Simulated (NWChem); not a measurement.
# C3H7O, doublet; SMILES C[C](C)O

```xyz
11

C     -0.5888    -1.3400     0.0260
C      0.0399    -0.0129    -0.1895
C     -0.7301     1.2489    -0.0139
O      1.3623     0.0090     0.1600
H     -0.7574    -1.5544     1.1030
H     -1.5636    -1.4028    -0.4793
H      0.0593    -2.1411    -0.3615
H     -0.2078     2.1111    -0.4659
H     -0.8974     1.4988     1.0567
H     -1.7189     1.1794    -0.4905
H      1.6997     0.9030     0.0392
```
Atoms are numbered in this order, from 1.

Program: NWChem. Spin-unrestricted. The geometry was optimised at PBE0/def2-SVP, spin-unrestricted. No stability test was run on the SCF state. B3LYP is NWChem's, with the RPA form of VWN correlation. Level: B3LYP/def2-SVP with SMD (1 M gas to 1 M solution), gas-phase geometry. Reactions with the solvent are ignored.

```csv
solvent,dielectric constant,solvation free energy (kcal/mol),cavity-dispersion-structure term (kcal/mol),dipole in solution (D)
water,78.4,___,___,1.90
anisole,4.22,-3.6,-1.3,1.64
diethyl ether,4.24,-4.2,-1.9,1.64
2-propanol,19.3,-5.2,0.0,1.84
methanol,32.6,-5.2,0.7,1.89
```

Problem. What belongs in the gaps?

Solution. 
- water, solvation free energy (kcal/mol): -2.9
- water, cavity-dispersion-structure term (kcal/mol): 3.2
